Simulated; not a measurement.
Run this with the Python package of the program (0.2.0) and show what comes out.

The script, `c2h6alfo.py`:
```python
"""Gap between spin states of C2H6AlFO at one geometry."""

import dft as az

GEOMETRY = """
C    -0.78710    0.07300   -1.16560
C    -0.57360    0.75540    0.17710
Al    0.71500   -0.30460    1.22940
O     1.53850   -1.83190    0.53900
F     1.23890    0.24230    2.86700
H    -1.25520   -0.88660   -1.04770
H    -1.54150    0.73530   -1.73690
H     0.14300    0.07450   -1.77290
H    -1.51440    0.84160    0.79350
H    -0.16190    1.78290    0.05690
H     2.26380   -1.53880    0.08080
"""


def main() -> None:
    geometry = az.Crystal.molecule()
    for line in GEOMETRY.strip().splitlines():
        symbol, *xyz = line.split()
        geometry = geometry.atom(symbol, [float(v) for v in xyz])

    calc = (
        geometry.calculation()
        .basis(gaussian="def2-SVP")
        .functional("b3lyp")
    )
    found = {}
    for unpaired in [0, 2, 4]:
        r = calc.spin("collinear", total=unpaired).run().report
        s = unpaired / 2
        found[unpaired] = r["free_energy_ev"]
        print(f"2S+1 = {unpaired + 1}: E = {found[unpaired]:.5f} eV, <S^2> = {abs(r['mean_field']['state']['spin_squared']):.3f} (pure state {s * (s + 1):.2f})")
    lowest = min(found, key=found.get)
    for unpaired, e in found.items():
        print(f"multiplicity {unpaired + 1}: {96.485332 * (e - found[lowest]):.1f} kJ/mol above the lowest")


if __name__ == "__main__":
    main()
```

```console
$ python c2h6alfo.py
2S+1 = 1: E = -13528.71980 eV, <S^2> = 0.000 (pure state 0.00)
2S+1 = 3: E = -13523.41179 eV, <S^2> = 2.007 (pure state 2.00)
2S+1 = 5: E = -13517.74488 eV, <S^2> = 6.007 (pure state 6.00)
multiplicity 1: 0.0 kJ/mol above the lowest
multiplicity 3: 512.1 kJ/mol above the lowest
multiplicity 5: 1058.9 kJ/mol above the lowest
```

In order: multiplicity 1 (+0.00 eV), multiplicity 3 (+5.31 eV) and multiplicity 5 (+10.97 eV), all at the one geometry.

What to keep in mind:
- Total energies depend on the basis set; only differences at equal settings carry meaning.
- The geometry is a force-field or estimated start, not a minimum of this method, and the basis set is short of its limit. All parts are taken at fixed geometry, without zero-point energy.
- b3lyp holds the VWN-RPA fit, as in Gaussian; the form of ORCA and Turbomole is b3lyp5.
- Run time: 38 s on 1 thread of Arm Neoverse V2 (shared host), peak memory 0.34 GiB.
